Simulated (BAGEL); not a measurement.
# UHF/def2-SVPD (density fitting with qzvpp-jkfit) run of SiNH2Cl2 (SMILES N[Si](Cl)Cl)

What is the electronic atomisation energy of SiNH2Cl2 at UHF/def2-SVPD (density fitting with qzvpp-jkfit)? 

The calculation is run with BAGEL 1.2.2.

15 further runs of the same task are left out: 15 set aside as unsound or not needed.

**1. The system as given**

The species is SiNH2Cl2 (6 atoms), meant as a doublet with charge 0. As SMILES, `N[Si](Cl)Cl`. The shape is that of a PBE0-D4/def2-TZVP optimisation. This is one conformer, not always the lowest.

Bond lengths: N1–Si2 1.704 Å, Si2–Cl3 2.059 Å, Si2–Cl4 2.060 Å, N1–H5 1.008 Å, N1–H6 1.008 Å. Angles: N1–Si2–Cl3 107.0°, N1–Si2–Cl4 107.0°, Cl3–Si2–Cl4 111.6°, Si2–N1–H5 120.2°, Si2–N1–H6 120.2°, H5–N1–H6 112.6°.

**2. A single-point energy at UHF/def2-SVPD (density fitting with qzvpp-jkfit)**

Contents of input.json:

```json
{ "bagel": [

{
  "title": "molecule",
  "basis": "def2-svpd.json",
  "df_basis": "qzvpp-jkfit",
  "angstrom": true,
  "geometry": [
    { "atom": "N", "xyz": [   -0.044400,    0.895300,   -0.153600 ] },
    { "atom": "Si", "xyz": [   -0.339600,   -0.701400,    0.363200 ] },
    { "atom": "Cl", "xyz": [    1.300200,   -1.294100,    1.459200 ] },
    { "atom": "Cl", "xyz": [   -0.574100,   -1.849600,   -1.330500 ] },
    { "atom": "H", "xyz": [    0.310900,    1.580200,    0.495200 ] },
    { "atom": "H", "xyz": [   -0.610900,    1.305500,   -0.879600 ] }
  ]
},
{ "title": "uhf", "charge": 0, "nopen": 1 },
{ "title": "print", "file": "orbitals.molden", "orbitals": true }

]}
```

The basis set def2-SVPD is read from a file made from the Basis Set Exchange's data (not shown).

Launch:

```sh
$ BAGEL_NUM_THREADS=1 BAGEL input.json > input.out
```

The log of the run:

```text
* using 1 threads per process

  ===============================================================
  ===============================================================

  *** Geometry ***

  { "atom" : "N", "xyz" : [     -0.083904,      1.691872,     -0.290262 ] },
  { "atom" : "Si", "xyz" : [     -0.641751,     -1.325454,      0.686349 ] },
  { "atom" : "Cl", "xyz" : [      2.457022,     -2.445495,      2.757488 ] },
  { "atom" : "Cl", "xyz" : [     -1.084892,     -3.495237,     -2.514281 ] },
  { "atom" : "H", "xyz" : [      0.587516,      2.986145,      0.935792 ] },
  { "atom" : "H", "xyz" : [     -1.154434,      2.467037,     -1.662203 ] },

  Number of auxiliary basis functions:      497

  Since a DF basis is specified, we compute 2- and 3-index integrals:
    o Being stored without compression. Storage requirement is 0.052 GB

  Number of basis functions:      114
  Number of electrons      :       57

    * METHOD: MOLECULE                             0.28

  *** Open-shell HF ***

  === Nuclear Repulsion ===
   263.2092823721

      * DIIS with orbital gradients will be used.

  === UHF iteration (def2-svpd.json) ===
      0      -1263.04055631          0.02875897           0.31
      1      -1263.18606361          0.01868822           0.33
      2      -1263.22462666          0.01062224           0.31
[... 14 lines of this table left out ...]
     17      -1263.24276311          0.00000001           0.31
    * SCF iteration converged.

    * S^2 (UHF) is 0.7556

    * Permanent dipole moment:
           (    0.442527,    -1.029992,    -0.092213) a.u.

    * METHOD: UHF                                  5.92

    * METHOD: PRINT                                0.02

  ===============================================================
```

It took 6.6 s on 1 thread of Arm Neoverse V2, shared host; peak memory 0.17 GiB.

**3. The Cl atom at the same level**

Contents of job.json:

```json
{ "bagel": [

{
  "title": "molecule",
  "basis": "def2-svpd.json",
  "df_basis": "qzvpp-jkfit",
  "angstrom": true,
  "geometry": [
    { "atom": "Cl", "xyz": [    0.000000,    0.000000,    0.000000 ] }
  ]
},
{ "title": "uhf", "nopen": 1 },
{ "title": "print", "file": "orbitals.molden", "orbitals": true }

]}
```

The basis set def2-SVPD is read from a file made from the Basis Set Exchange's data (not shown).

Launch:

```sh
$ BAGEL_NUM_THREADS=1 BAGEL job.json > job.out
```

The log of the run:

```text
* using 1 threads per process

  ===============================================================
  ===============================================================

  *** Geometry ***

  { "atom" : "Cl", "xyz" : [      0.000000,      0.000000,      0.000000 ] },

  Number of auxiliary basis functions:      128

  Since a DF basis is specified, we compute 2- and 3-index integrals:
    o Being stored without compression. Storage requirement is 0.001 GB

  Number of basis functions:       27
  Number of electrons      :       17

    * METHOD: MOLECULE                             0.02

  *** Open-shell HF ***

  === Nuclear Repulsion ===
     0.0000000000

      * DIIS with orbital gradients will be used.

  === UHF iteration (def2-svpd.json) ===
      0       -459.31592293          0.00900122           0.00
      1       -459.32528150          0.00248146           0.00
      2       -459.32608710          0.00062772           0.00
      3       -459.32617524          0.00020200           0.00
      4       -459.32618369          0.00004038           0.00
      5       -459.32618395          0.00000255           0.00
      6       -459.32618396          0.00000022           0.00
      7       -459.32618396          0.00000009           0.00
      8       -459.32618396          0.00000003           0.00
      9       -459.32618396          0.00000000           0.00
    * SCF iteration converged.

    * S^2 (UHF) is 0.7570

    * Permanent dipole moment:
           (   -0.000000,    -0.000000,    -0.000000) a.u.

    * METHOD: UHF                                  0.06

    * METHOD: PRINT                                0.00

  ===============================================================
```

It took 0.32 s on 1 thread of Arm Neoverse V2, shared host.

**4. The H atom**

Contents of hf.json:

```json
{ "bagel" : [

{
  "title" : "molecule",
  "basis" : "def2-svpd.json",
  "df_basis" : "qzvpp-jkfit",
  "angstrom" : "true",
  "geometry" : [
    { "atom" : "H", "xyz" : [       0.000000,       0.000000,       0.000000 ] }
  ]
},

{ "title" : "uhf", "charge" : 0, "nopen" : 1 },

{ "title" : "print", "file" : "orbitals.molden", "orbitals" : "true" }

]}
```

The basis set def2-SVPD is read from a file made from the Basis Set Exchange's data (not shown).

Run the same way, it converges to -0.49928 Eh (log not shown).

**5. The N atom, same level**

Contents of job.json:

```json
{ "bagel": [

{
  "title": "molecule",
  "basis": "def2-svpd.json",
  "df_basis": "qzvpp-jkfit",
  "angstrom": "true",
  "geometry": [
    { "atom": "N", "xyz": [       0.000000,       0.000000,       0.000000 ] }
  ]
},

{ "title": "uhf", "nopen": 3 },

{ "title": "print", "file": "orbitals.molden", "orbitals": "true" }

]}
```

The basis set def2-SVPD is read from a file made from the Basis Set Exchange's data (not shown).

Run the same way, it converges to -54.33724 Eh (log not shown).

**6. The Si atom**

Contents of hf.json:

```json
{ "bagel" : [

{
  "title" : "molecule",
  "basis" : "def2-svpd.json",
  "df_basis" : "qzvpp-jkfit",
  "angstrom" : "true",
  "geometry" : [
    { "atom" : "Si", "xyz" : [       0.000000,       0.000000,       0.000000 ] }
  ]
},

{
  "title" : "uhf",
  "nopen" : 2
},

{
  "title" : "print",
  "file" : "orbitals.molden",
  "orbitals" : "true"
}

]}
```

The basis set def2-SVPD is read from a file made from the Basis Set Exchange's data (not shown).

Launch:

```sh
$ BAGEL_NUM_THREADS=1 BAGEL hf.json > hf.out
```

The log of the run:

```text
* using 1 threads per process

  ===============================================================
  ===============================================================

  *** Geometry ***

  { "atom" : "Si", "xyz" : [      0.000000,      0.000000,      0.000000 ] },

  Number of auxiliary basis functions:      128

  Since a DF basis is specified, we compute 2- and 3-index integrals:
    o Being stored without compression. Storage requirement is 0.001 GB

  Number of basis functions:       24
  Number of electrons      :       14

    * METHOD: MOLECULE                             0.01

  *** Open-shell HF ***

  === Nuclear Repulsion ===
     0.0000000000

      * DIIS with orbital gradients will be used.

  === UHF iteration (def2-svpd.json) ===
      0       -288.74241359          0.00617011           0.00
      1       -288.75268231          0.00202886           0.00
      2       -288.75396103          0.00072207           0.00
      3       -288.75423124          0.00013980           0.00
      4       -288.75424391          0.00001905           0.00
      5       -288.75424420          0.00000146           0.00
      6       -288.75424421          0.00000035           0.00
      7       -288.75424421          0.00000013           0.00
      8       -288.75424421          0.00000001           0.00
    * SCF iteration converged.

    * S^2 (UHF) is 2.0141

    * Permanent dipole moment:
           (    0.000000,     0.000000,    -0.000000) a.u.

    * METHOD: UHF                                  0.04

    * METHOD: PRINT                                0.00

  ===============================================================
```

Wall time 0.28 s (1 thread of Arm Neoverse V2, shared host).

**7. Summary of results**

At UHF/def2-SVPD (density fitting with qzvpp-jkfit):

| quantity | value |
| --- | --- |
| molecule: total energy | -1263.24276 Eh |
| molecule: dipole moment | 2.86 D |
| molecule: ⟨S²⟩ | 0.756 |
| Cl atom: total energy | -459.32618 Eh |
| Cl atom: dipole moment | 0.00 D |
| Cl atom: ⟨S²⟩ | 0.757 |
| H atom: total energy | -0.49928 Eh |
| H atom: dipole moment | 0.00 D |
| H atom: ⟨S²⟩ | 0.750 |
| N atom: total energy | -54.33724 Eh |
| N atom: dipole moment | 0.00 D |
| N atom: ⟨S²⟩ | 3.759 |
| Si atom: total energy | -288.75424 Eh |
| Si atom: dipole moment | 0.00 D |
| Si atom: ⟨S²⟩ | 2.014 |
| electronic atomisation energy | 13.615 eV |

In words: Taking the molecule apart into free atoms costs 13.62 eV (1314 kJ/mol), before zero-point energy and without spin-orbit coupling. Hartree–Fock lacks the correlation of the bonding pairs, which as a rule makes this value much too low; in minimal bases other errors can mask that.
